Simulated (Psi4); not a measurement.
**revPBE/def2-SVPD (core potential) run of CH4AlIn (SMILES [CH2]1[AlH][InH]1)**

Aim: the vertical electron affinity of CH4AlIn at revPBE/def2-SVPD (core potential), from 2 runs. 

Program for the calculation: Psi4 1.11.

1 further run of the same task is left out (set aside as unsound or not needed).

### 1 The system as given

CH4AlIn: 7 atoms, total charge 0, spin state singlet. As SMILES, `[CH2]1[AlH][InH]1`. The shape is that of a PBE0-D4/def2-TZVP optimisation.

Bond lengths: C1–Al2 1.874 Å, Al2–In3 2.543 Å, C1–H4 1.102 Å, C1–H5 1.092 Å, Al2–H6 1.584 Å, In3–H7 1.731 Å. Angles: C1–Al2–In3 65.0°, C1–Al2–H6 138.7°, In3–Al2–H6 138.8°, Al2–C1–H4 120.2°, Al2–C1–H5 127.0°, Al2–In3–H7 161.6°, H4–C1–H5 107.9°.

### 2 Energy and forces at revPBE/def2-SVPD (core potential)

input.dat

```
memory 1600 mb

molecule mol {
  0 1
  C
  Al 1 r2
  In 1 r3 2 a3
  H 1 r4 2 a4 3 d4
  H 1 r5 4 a5 3 d5
  H 2 r6 1 a6 5 d6
  H 3 r7 1 a7 5 d7

  r2 = 1.873916
  r3 = 2.440184
  a3 = 70.84442
  r4 = 1.101674
  a4 = 120.23618
  d4 = 65.08216
  r5 = 1.091955
  a5 = 107.916
  d5 = 142.37045
  r6 = 1.583697
  a6 = 138.66578
  d6 = -5.85874
  r7 = 1.73078
  a7 = 117.47144
  d7 = -53.85116
  symmetry c1
  no_reorient
  no_com
}

set {
  basis def2-SVPD
  puream true
  e_convergence 1e-09
  d_convergence 1e-08
  scf_type pk
  dft_radial_points 99
  dft_spherical_points 590
}

energy_value, wavefunction = gradient("revpbe", return_wfn=True)
oeprop(wavefunction, "MAYER_INDICES", "LOWDIN_CHARGES", "WIBERG_LOWDIN_INDICES")
```

Command:

```console
$ psi4 input.dat output.dat -n 1
```

output.dat:

```text
[...]
    !!!  WARNING: ECP capability is in beta. Please check occupations closely.  !!!
[...]
  Running in c1 symmetry.
[...]
  Nuclear repulsion =  142.991869502866422
[...]
  Multiplicity = 1
[...]
  Nalpha       = 22
  Nbeta        = 22
[...]
    Number of basis functions: 108
[...]
   @RKS iter   1:  -472.18913834148049   -2.26187e-01   9.75914e-03 DIIS/ADIIS
[...]
   @RKS iter  14:  -472.88323896886584   -3.86535e-12   3.11556e-09 DIIS
[...]
    Orbital Energies [Eh]
    ---------------------
    Doubly Occupied:
       1A    -55.390776     2A     -9.889895     3A     -4.483012
       4A     -3.933757     5A     -2.928993     6A     -2.921648
       7A     -2.917964     8A     -2.538057     9A     -2.534512
      10A     -2.529339    11A     -0.693503    12A     -0.690076
      13A     -0.685557    14A     -0.684508    15A     -0.680654
      16A     -0.578570    17A     -0.385845    18A     -0.353098
      19A     -0.326144    20A     -0.282524    21A     -0.211563
      22A     -0.178109
[...]
  @RKS Final Energy:  -472.88323896886584
   => Energetics <=
    Nuclear Repulsion Energy =            142.9918695028664217
    One-Electron Energy =               -1010.1615834178212481
    Two-Electron Energy =                 436.4725189009150768
    DFT Exchange-Correlation Energy =     -42.1860439548260544
    Empirical Dispersion Energy =           0.0000000000000000
    VV10 Nonlocal Energy =                  0.0000000000000000
    Total Energy =                       -472.8832389688658395
[...]
 Multipole Moments:
 ------------------------------------------------------------------------------------
     Multipole            Electronic (a.u.)      Nuclear  (a.u.)        Total (a.u.)
 ------------------------------------------------------------------------------------
 L = 1.  Multiply by 2.5417464519 to convert [e a0] to [Debye]
 Dipole X            :          0.5303065           -0.5036692            0.0266374
 Dipole Y            :         44.7572830          -44.5704485            0.1868345
 Dipole Z            :         -4.6087764            4.7338315            0.1250551
 Magnitude           :                                                    0.2263967
[...]
  -Total Gradient:
     Atom            X                  Y                   Z
    ------   -----------------  -----------------  -----------------
       1        0.002331958970     0.002252081922     0.000861512657
       2       -0.002111959507     0.002863946203    -0.010056819653
       3        0.000053203655    -0.006922523061    -0.005255359097
       4       -0.007448245563    -0.003279571277     0.005920973449
       5        0.005018134874     0.007397971461     0.006968917389
       6        0.002190241881     0.001845354812    -0.003019811003
       7       -0.000038638688    -0.004158679542     0.004575107980
[...]
```

Run time: 34 s. Hardware: 1 thread of Intel Xeon 6975P-C (Granite Rapids), shared host; peak memory 0.59 GiB.

### 3 The doublet anion, same level

ch4alin.xyz

```xyz
7
CH4AlIn
C     -0.613000     0.132400    -0.657400
Al    -0.455200     0.915100     1.037900
In     1.229300    -0.924400     0.544100
H     -0.896900    -0.927600    -0.754800
H     -0.866200     0.635300    -1.593000
H     -0.487600     2.358400     1.689000
H      2.089500    -2.189200    -0.265800
```

calc.py

```python
import psi4

psi4.set_memory('1600 MB')
psi4.set_num_threads(1)
psi4.set_output_file('output.dat', False)

with open('ch4alin.xyz') as f:
    atoms = ''.join(f.readlines()[2:])
molecule = psi4.geometry('-1 2\n' + atoms + 'symmetry c1')

psi4.set_options({
    'reference': 'uks',
    'puream': True,
    'e_convergence': 1e-09,
    'd_convergence': 1e-08,
    'scf_type': 'pk',
    'dft_radial_points': 99,
    'dft_spherical_points': 590,
    'maxiter': 100,
})

energy_value, wavefunction = psi4.gradient("revpbe/def2-SVPD", return_wfn=True)
psi4.oeprop(wavefunction, "MULLIKEN_CHARGES", "LOWDIN_CHARGES", "MAYER_INDICES")
print('gradient / Eh bohr^-1')
print(energy_value.np.round(6))
print(f'energy = {wavefunction.energy():.10f} Eh')
```

Command:

```console
$ python calc.py
```

output.dat, cut to the lines that bear on the results:

```text
[...]
  Running in c1 symmetry.
[...]
  Nuclear repulsion =  142.991862818246489
[...]
  Multiplicity = 2
[...]
  Nalpha       = 23
  Nbeta        = 22
[...]
    Number of basis functions: 108
[...]
   @UKS iter   1:  -472.01042429527951   -9.83488e-02   1.06147e-02 DIIS/ADIIS
[...]
   @UKS iter  17:  -472.90577664015154   -2.50111e-12   9.83158e-09 DIIS
[...]
   @S^2 Observed:                7.565663236E-01
[...]
  @UKS Final Energy:  -472.90577664015154
   => Energetics <=
    Nuclear Repulsion Energy =            142.9918628182464886
    One-Electron Energy =               -1018.3161885095358912
    Two-Electron Energy =                 444.7816275057407438
    DFT Exchange-Correlation Energy =     -42.3630784546027996
    Empirical Dispersion Energy =           0.0000000000000000
    VV10 Nonlocal Energy =                  0.0000000000000000
    Total Energy =                       -472.9057766401515437
[...]
 Multipole Moments:
 ------------------------------------------------------------------------------------
     Multipole            Electronic (a.u.)      Nuclear  (a.u.)        Total (a.u.)
 ------------------------------------------------------------------------------------
 L = 1.  Multiply by 2.5417464519 to convert [e a0] to [Debye]
 Dipole X            :         34.0696129          -33.6014115            0.4682014
 Dipole Y            :        -29.9554003           29.2200690           -0.7353313
 Dipole Z            :          4.8249932           -5.1303252           -0.3053320
 Magnitude           :                                                    0.9236625
[...]
  -Total Gradient:
     Atom            X                  Y                   Z
    ------   -----------------  -----------------  -----------------
       1        0.009382778967     0.003395876221     0.015056266240
       2        0.002954948708     0.010793454080    -0.020265148149
       3       -0.016307557374    -0.011968439885    -0.014574167024
       4        0.010912523019     0.003433681379    -0.001125925979
       5       -0.003875956862    -0.006398420770     0.015183990387
       6       -0.001137077136    -0.009960184356    -0.001034262724
       7       -0.001928197372     0.010706200416     0.006751913576
[...]
  Mulliken Charges: (a.u.)
   Center  Symbol    Alpha    Beta     Spin     Total
       1     C     3.13884  3.03193  0.10691 -0.17077
       2    AL     6.65782  6.29593  0.36189  0.04625
[...]
```

The script printed:

```text
gradient / Eh bohr^-1
[[ 0.009383  0.003396  0.015056]
 [ 0.002955  0.010793 -0.020265]
 [-0.016308 -0.011968 -0.014574]
 [ 0.010913  0.003434 -0.001126]
 [-0.003876 -0.006398  0.015184]
 [-0.001137 -0.00996  -0.001034]
 [-0.001928  0.010706  0.006752]]
energy = -472.9057766402 Eh
```

Wall time 43 s (1 thread of Intel Xeon 6975P-C (Granite Rapids), shared host); peak memory 0.59 GiB.

### 4 Outcome

At revPBE/def2-SVPD (core potential):

| quantity | value |
| --- | --- |
| singlet CH4AlIn: total energy | -472.88324 Eh |
| singlet CH4AlIn: dipole moment | 0.58 D |
| singlet CH4AlIn: HOMO energy | -4.85 eV |
| singlet CH4AlIn: LUMO energy | -2.79 eV |
| singlet CH4AlIn: HOMO–LUMO gap | 2.06 eV |
| singlet CH4AlIn: largest force on an atom | 0.583 eV/Å |
| doublet anion: total energy | -472.90578 Eh |
| doublet anion: HOMO energy (highest over α and β) | 1.53 eV |
| doublet anion: LUMO energy (lowest over α and β) | 2.27 eV |
| doublet anion: ⟨S²⟩ | 0.757 |
| doublet anion: largest force on an atom | 1.282 eV/Å |
| vertical electron affinity (to the doublet anion) | 0.613 eV |

At fixed nuclei the extra electron is bound by 0.61 eV (14.1 kcal/mol). The largest force (singlet CH4AlIn) is 0.58 eV/Å: the shape isn't a stationary point for this species at this level. The HOMO (doublet anion) lies at positive energy, 1.53 eV, as semi-local functionals often give for anions; only total energies tell whether the electron is bound.
